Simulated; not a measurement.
# two structures of Li3Zn: a comparison of enthalpies under pressure

Program: the DFT code, driven from Python.

`li3zn.py`
```python
import csv

import dft as az
import numpy as np

FUNCTIONAL = "PBE"
CUTOFF_EV = 510
KSPACING = 0.27
SMEARING = "gaussian"
WIDTH_EV = 0.1


def cu3au(first, second, a):
    return (
        az.Lattice.cubic(a)
        .space_group(221)
        .atom(first, [0, 0, 0])
        .atom(second, [0, 0.5, 0.5])
    )


def reo3(first, second, a):
    return (
        az.Lattice.cubic(a)
        .space_group(221)
        .atom(first, [0, 0, 0])
        .atom(second, [0.5, 0, 0])
    )


def ground_state(name, crystal, pressure=0.0):
    calc = crystal.calculation()
    calc = calc.functional(FUNCTIONAL)
    calc = calc.basis(CUTOFF_EV)
    calc = calc.kpoints(spacing=KSPACING).occupations(SMEARING, width=WIDTH_EV)
    calc = calc.relax(force_tolerance=0.03, cell=True, pressure=pressure)
    return calc.run()


def volume_per_atom(outcome):
    return abs(np.linalg.det(outcome.lattice.cell_ang)) / len(outcome.lattice.sites)

phases = {}
phases["Cu3Au"] = cu3au("Zn", "Li", 4.0)
phases["ReO3"] = reo3("Zn", "Li", 4.36)

pressures = [0, 10, 20, 30]
enthalpy, volume = {name: [] for name in phases}, {name: [] for name in phases}
for p in pressures:
    for name, crystal in phases.items():
        o = ground_state(name, crystal, pressure=p)
        volume[name].append(volume_per_atom(o))
        enthalpy[name].append(o.report["energy_sigma0_ev"] / len(o.lattice.sites) + p * volume[name][-1] / 160.21766)
gap = np.array(enthalpy["ReO3"]) - np.array(enthalpy["Cu3Au"])
rows = [(p, va, vb, 1000 * d) for p, va, vb, d in zip(pressures, volume["Cu3Au"], volume["ReO3"], gap)]
with open("transition.csv", "w", newline="") as handle:
    writer = csv.writer(handle)
    writer.writerow(["P (GPa)", "V Cu3Au (A^3/atom)", "V ReO3 (A^3/atom)", "H(ReO3) - H(Cu3Au) (meV/atom)"])
    writer.writerows([round(v, 4) if isinstance(v, float) else v for v in row] for row in rows)
print(open("transition.csv").read())
crossings = [p0 - g0 * (p1 - p0) / (g1 - g0) for p0, p1, g0, g1 in zip(pressures, pressures[1:], gap, gap[1:]) if g0 * g1 < 0]
print("crossing near", [round(float(p), 1) for p in crossings], "GPa") if crossings else print("no crossing in this range")
```

```console
$ python li3zn.py
P (GPa),V Cu3Au (A^3/atom),V ReO3 (A^3/atom),H(ReO3) - H(Cu3Au) (meV/atom)
0,16.5684,32.8374,466.3663
10,12.7546,20.8863,1143.7762
20,11.0998,17.2415,1580.5274
30,10.0662,15.1773,1928.7427

no crossing in this range
```

What to keep in mind:
- At a fixed pressure a relaxation lowers the enthalpy F + PV, while F alone can rise.
- Only these two structures are compared, at zero temperature and with their symmetry kept; either may be hypothetical, and another phase may be lower than both. Differences under about 40 meV an atom lie within the error of mesh and functional.
- The cells are prototypes set up for this calculation and needn't exist.
- It ran for 79 s on 1 thread of Arm Neoverse V1 (shared host), peak memory 0.48 GiB.

(Lines on the test bed's own set-up are left out of the output.)
